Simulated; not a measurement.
# CdO2 (P-3m1): reference runs

Aim: a first look at CdO2 with PBEsol, on the cell as given and on a disturbed one.

Program: an electronic-structure code. These are calculated values, not measurements. Logs are shortened: lines on timing, memory, paths and dates and some standing lists are left out, and cuts for length are marked.

## 1. Starting point

It takes space group P-3m1 (No. 164, trigonal). The conventional cell has a = 3.476 Å, b = 3.476 Å, c = 4.148 Å, α = 90.00°, β = 90.00°, γ = 120.00°. Cd (site symmetry -3m) is surrounded by 6 O at 2.25 Å. Around O (site symmetry 3m) lie 3 Cd at 2.25 Å.

The cell comes from a database or a generator and needn't be the stable form of this composition.

## 2. Single point, PBEsol

Input file input.yaml:

```yaml
crystal:
  lattice:
    - [3.4762295762, 0.0, 0.0]
    - [-1.7381147881, 3.0105031223, 0.0]
    - [0.0, 0.0, 4.148076]
  atoms:
    - { symbol: Cd, position: [0.0, 0.0, 0.0] }
    - { symbol: O, position: [0.3333333333, 0.6666666667, 0.244219] }
    - { symbol: O, position: [0.6666666667, 0.3333333333, 0.755781] }
hamiltonian:
  xc: pbesol
  pseudopotentials: { kind: paw }
kpoints:
  mp_grid: { grid: [9, 9, 7] }
scf:
  occupations: { method: fermi_dirac, width: 0.05 }
output:
  forces: true
  stress: true
  eigenvalues: true
```

Potentials or basis: built-in PAW.

Launch:

```console
$ dft run input.yaml --threads 2 --pin off --max-ram 5632MiB --backend cpu --events-out ev --progress --plain --runs-dir out
```

The log of the run:

```text
Warning: RAYON_NUM_THREADS=2 ignored (pool sized by the plan → 2); use --threads N
Engine: dft, x86_64-unknown-linux-gnu
Pseudopotentials: kind: paw
Pseudopotential: Cd, paw, valence charge 20, recommended cutoff 420 eV (normal), Cd.paw
Pseudopotential: O, paw, valence charge 6, recommended cutoff 420 eV (normal), O.paw
Functional definition: PBEsol
  exchange = pbesol_x
  correlation = pbesol_c
Crystal: 3 atoms, lattice volume = 43.410 Å³
Basis set: ecut = 420 eV, 823 PW (Γ), exchange–correlation on 48×48×60 points (8 copies of the dense FFT grid, shifted against one another)
Bands: 20, of which v1, the nominal top of the filled ones, is band 16 counted from 1 (15 counted from 0)
Symmetry: 12 space group operations
Space group: P-3m1 (ITA 164), of the structure as read, at distance tolerance 3.5e-5 Å
k-points: 69 of 567
Non-local potential: Cd, projectors of the file, l = 0: 3, l = 1: 2, l = 2: 2, l = 3: 1
Non-local potential: O, projectors of the file, l = 0: 2, l = 1: 2, l = 2: 1
PAW form: soft (Blöchl's): semilocal exchange-correlation on the pseudo side does not see the compensation charge
PAW frozen core: Cd, regenerated for the run's functional, and the local potential with it (the file was generated under x = pbe(κ = 0.804, μ = 0.2195149727645171), c = pbe(β = 0.06672455060314922))
PAW frozen core: O, regenerated for the run's functional, and the local potential with it (the file was generated under x = pbe(κ = 0.804, μ = 0.2195149727645171), c = pbe(β = 0.06672455060314922))
PAW one-centre angular grid: Cd, 590 points (default); XC on 64 Gauss nodes
PAW one-centre angular grid: O, 110 points (default); XC on 64 Gauss nodes
Initial density: superposition of atomic densities (neutral atoms: chi_scale 0, normalization atom), corrected by the library's trained network
Initial wavefunctions: pseudopotential atomic-orbital guess
Functional: x = pbesol(κ = 0.804, μ = 0.12345679012345678), c = pbesol(β = 0.046)
SCF iter   1: F=—  HF=-9300.363262 eV  |F-HF|=—  |Δ(HF+E_count)|=         —  Δρ=1.38e-2  dr2=5.15e-2  ethr=1.77e-3  ⟨swp⟩=5.9  Hψ=5935  notcnv=0
preconditioner: auto → LDOS  [metal: Δε(μ)=0.007 eV  Ē_g=12.814 eV  σ=0.050 eV  W_gap=0.04  n_scr=20 (ndim 8)  ℏωp=27.6 eV  f_vac=0.105  D(μ)=4.58/eV (n_scr^D=58)  β→1.0]
SCF iter   2: F=—  HF=-9300.350170 eV  |F-HF|=—  |Δ(HF+E_count)|=   1.31e-2  Δρ=8.48e-3  dr2=1.25e-2  ethr=1.61e-4  ⟨swp⟩=2.1  Hψ=3029  notcnv=0
SCF iter   3: F=—  HF=-9300.347941 eV  |F-HF|=—  |Δ(HF+E_count)|=   2.23e-3  Δρ=2.17e-3  dr2=1.64e-3  ethr=3.92e-5  ⟨swp⟩=2.1  Hψ=2483  notcnv=0
SCF iter   4: F=—  HF=-9300.347770 eV  |F-HF|=—  |Δ(HF+E_count)|=   1.70e-4  Δρ=1.08e-3  dr2=4.80e-4  ethr=5.13e-6  ⟨swp⟩=1.8  Hψ=1766  notcnv=0
SCF iter   5: F=—  HF=-9300.347698 eV  |F-HF|=—  |Δ(HF+E_count)|=   7.20e-5  Δρ=5.10e-4  dr2=1.14e-4  ethr=1.50e-6  ⟨swp⟩=1.7  Hψ=1507  notcnv=0
SCF iter   6: F=—  HF=-9300.347670 eV  |F-HF|=—  |Δ(HF+E_count)|=   2.88e-5  Δρ=1.45e-4  dr2=1.18e-5  ethr=3.55e-7  ⟨swp⟩=2.0  Hψ=1727  notcnv=0
SCF iter   7: F=—  HF=-9300.347662 eV  |F-HF|=—  |Δ(HF+E_count)|=   7.20e-6  Δρ=2.69e-5  dr2=2.46e-7  ethr=3.68e-8  ⟨swp⟩=2.0  Hψ=1705  notcnv=0
SCF iter   8: F=-9300.347663 eV  HF=-9300.347663 eV  |F-HF|=3.75e-9  |Δ(HF+E_count)|=   9.95e-8  Δρ=5.93e-6  dr2=9.07e-9  ethr=3.13e-10  ⟨swp⟩=5.0  Hψ=5784  notcnv=0
SCF 1 converged in 8 iterations: F = -9300.347663 eV  dr2 = 9.07e-9
SCF converged after 8 iterations
Free energy (F): -9300.347663 eV
Harris-Foulkes:  -9300.347663 eV  (|F-HF|=3.75e-9)
Internal energy: -9300.307575 eV  (E = F + TS)
E sigma→0 (E₀):  -9300.327619 eV
Entropy (-TS):   -0.040087 eV (-13.362 meV/atom)
Fermi energy:    6.236720 eV
--- Per-component energies (eV) ---
  E_band       = -517.135174
  E_kinetic    = 840.525664
  E_local      = -4241.317034  (includes V_loc(G=0)·N_el)
  E_nonlocal   = 134.803044
  E_hartree    = 1878.391592
  E_xc         = -316.315865
  E_vxc        = -401.511556  (∫ρ·V_xc dr)
  E_paw        = -4315.144415  (= ΣΔE_a)
  E_vpaw       = -606.420405  (= ΣTr[D̂ρ^β])
  E_aug_tail   = 0.004579  (compensation charges beyond the density's cutoff)
  E_ewald      = -3281.667676
  E_core_change = 0.412536  (= ΣΔE_core)
  E_smearing   = -0.040087  (= −TS)
  E_closure    = -0.000000  (closes the sum)
  Σ components = -9300.347663   (vs F -9300.347663, Δ=0.00e0)
--- Forces (eV/Å), atoms counted from 1 ---
  atom   1  Cd    -0.00000000     0.00000000     0.00000000
  atom   2  O     -0.00000000    -0.00000000    -0.31618337
  atom   3  O      0.00000000     0.00000000     0.31618337
  max |Σ_I F_I| component: 5.55e-17 eV/Å
--- Stress (GPa, compression-positive) ---
      -11.257009       0.000000      -0.000000
        0.000000     -11.257009      -0.000000
       -0.000000      -0.000000      -9.230812
  P = ⅓ Tr σ = -10.5816 GPa (-105.816 kbar)
--- Band table (eV; the first three rows and the last of 69) ---
  k-point 0: bands = ["-94.1672", "-55.2605", "-55.2480", "-55.2480", "-10.8587", "-9.4251", "-0.9979", "-0.9979", "-0.6300", "-0.0173", "-0.0173", "4.0520", "5.2844", "5.2844", "6.1754", "6.1754", "6.2693", "9.4514", "14.5995", "19.7488"]
  k-point 1: bands = ["-94.1672", "-55.2605", "-55.2480", "-55.2480", "-10.8071", "-9.4891", "-0.9948", "-0.9948", "-0.5777", "-0.0212", "-0.0212", "4.0717", "5.2340", "5.2340", "5.9639", "6.2346", "6.2346", "9.8277", "14.4302", "19.7688"]
  k-point 2: bands = ["-94.1672", "-55.2606", "-55.2480", "-55.2480", "-10.6685", "-9.6552", "-0.9879", "-0.9879", "-0.4556", "-0.0298", "-0.0298", "4.1532", "5.1373", "5.1373", "5.3548", "6.3519", "6.3519", "10.6541", "13.8982", "19.8285"]
  k-point 68: bands = ["-94.1668", "-55.2598", "-55.2530", "-55.2530", "-9.9781", "-9.9781", "-0.4093", "-0.4093", "0.0385", "0.0385", "0.0447", "2.8197", "3.7018", "3.7018", "4.1869", "6.5487", "6.5487", "14.1660", "15.4813", "17.6959"]
```

Wall time 1.4 s (2 threads of Intel Xeon Platinum 8488C (Sapphire Rapids), shared host); peak memory 0.41 GiB.

Results:

```
Free energy            : -9300.3477 eV
Pressure               : -10.6 GPa
Largest force          : 0.316 eV/Å
Band gap on the k mesh : none (metal or under the smearing width)
```

Forces on the atoms (eV/Å):
```
Cd   0.000  0.000  0.000
O    0.000  0.000 -0.316
O    0.000  0.000  0.316
```

Caveat: the pressure holds a Pulay correction of +0.6 GPa for the finite cutoff; the PAW data sets come from PBE, with cores solved anew for the run's functional, which leaves a small shift of forces and pressure.

## 3. Single point, PBEsol (atoms moved at random, drawn with an rms of 0.05 Å)

Changes to input.yaml since step 2:

```diff
@@ -6,5 +6,5 @@
   atoms:
-    - { symbol: Cd, position: [0.0, 0.0, 0.0] }
-    - { symbol: O, position: [0.3333333333, 0.6666666667, 0.244219] }
-    - { symbol: O, position: [0.6666666667, 0.3333333333, 0.755781] }
+    - { symbol: Cd, position: [-0.0055, 0.004719, -0.007542] }
+    - { symbol: O, position: [0.341359, 0.665291, 0.242906] }
+    - { symbol: O, position: [0.680247, 0.341631, 0.742109] }
 hamiltonian:
```

Potentials or basis: built-in PAW.

Launch:

```console
$ dft run input.yaml --threads 2 --pin off --max-ram 5632MiB --backend cpu --events-out ev --progress --plain --runs-dir out
```

The log of the run:

```text
Warning: RAYON_NUM_THREADS=2 ignored (pool sized by the plan → 2); use --threads N
[... 7 set-up lines as earlier in the session ...]
Crystal: 3 atoms, lattice volume = 43.410 Å³
Basis set: ecut = 420 eV, 823 PW (Γ), exchange–correlation on 48×48×60 points (8 copies of the dense FFT grid, shifted against one another)
Bands: 20, of which v1, the nominal top of the filled ones, is band 16 counted from 1 (15 counted from 0)
Symmetry: 1 space group operations
[... 41 lines left out ...]
  E_ewald      = -3294.384777
  E_core_change = 0.412536  (= ΣΔE_core)
  E_smearing   = -0.038246  (= −TS)
  E_closure    = -0.000000  (closes the sum)
  Σ components = -9300.314820   (vs F -9300.314820, Δ=0.00e0)
--- Forces (eV/Å), atoms counted from 1 ---
  atom   1  Cd     0.48119834    -0.03408705     0.00223022
  atom   2  O     -0.23855875     0.00060550    -0.39526755
  atom   3  O     -0.24265986     0.03347533     0.39303818
  max |Σ_I F_I| component: 2.03e-5 eV/Å
--- Stress (GPa, compression-positive) ---
      -11.595698       0.011038       0.022001
        0.011038     -11.964201      -0.022682
        0.022001      -0.022681     -10.309991
  P = ⅓ Tr σ = -11.2900 GPa (-112.900 kbar)
--- Band table (eV; the first three rows and the last of 284) ---
  k-point 0: bands = ["-94.1510", "-55.2444", "-55.2338", "-55.2321", "-10.8168", "-9.4184", "-0.9514", "-0.9206", "-0.6202", "-0.0108", "-0.0061", "3.9916", "5.2875", "5.3717", "6.0818", "6.1611", "6.3040", "9.3823", "14.5854", "19.6807"]
  k-point 1: bands = ["-94.1510", "-55.2444", "-55.2338", "-55.2321", "-10.7626", "-9.4851", "-0.9485", "-0.9180", "-0.5677", "-0.0148", "-0.0102", "4.0126", "5.2350", "5.3071", "5.9458", "6.2005", "6.2252", "9.7642", "14.4168", "19.7070"]
  k-point 2: bands = ["-94.1510", "-55.2445", "-55.2338", "-55.2321", "-10.6147", "-9.6610", "-0.9420", "-0.9115", "-0.4460", "-0.0236", "-0.0192", "4.0982", "5.1353", "5.1905", "5.3441", "6.3214", "6.3486", "10.5964", "13.8867", "19.7841"]
  k-point 283: bands = ["-94.1507", "-55.2447", "-55.2378", "-55.2354", "-10.1917", "-9.8064", "-0.5748", "-0.5193", "-0.0973", "0.0269", "0.1414", "2.8354", "4.0722", "4.3781", "5.1196", "5.7949", "6.3664", "12.8924", "15.7521", "17.3096"]
```

Run time: 7.5 s. Hardware: 2 threads of Intel Xeon Platinum 8488C (Sapphire Rapids), shared host; peak memory 0.56 GiB.

What came out:

```
Free energy            : -9300.3148 eV
Pressure               : -11.3 GPa
Largest force          : 0.482 eV/Å
Band gap on the k mesh : none (metal or under the smearing width)
```

Forces in eV/Å, atoms in the order of the input:
```
Cd   0.481 -0.034  0.002
O   -0.239  0.001 -0.395
O   -0.243  0.033  0.393
```

Caveat: the pressure holds a Pulay correction of +0.6 GPa for the finite cutoff; the PAW data sets come from PBE, with cores solved anew for the run's functional, which leaves a small shift of forces and pressure.
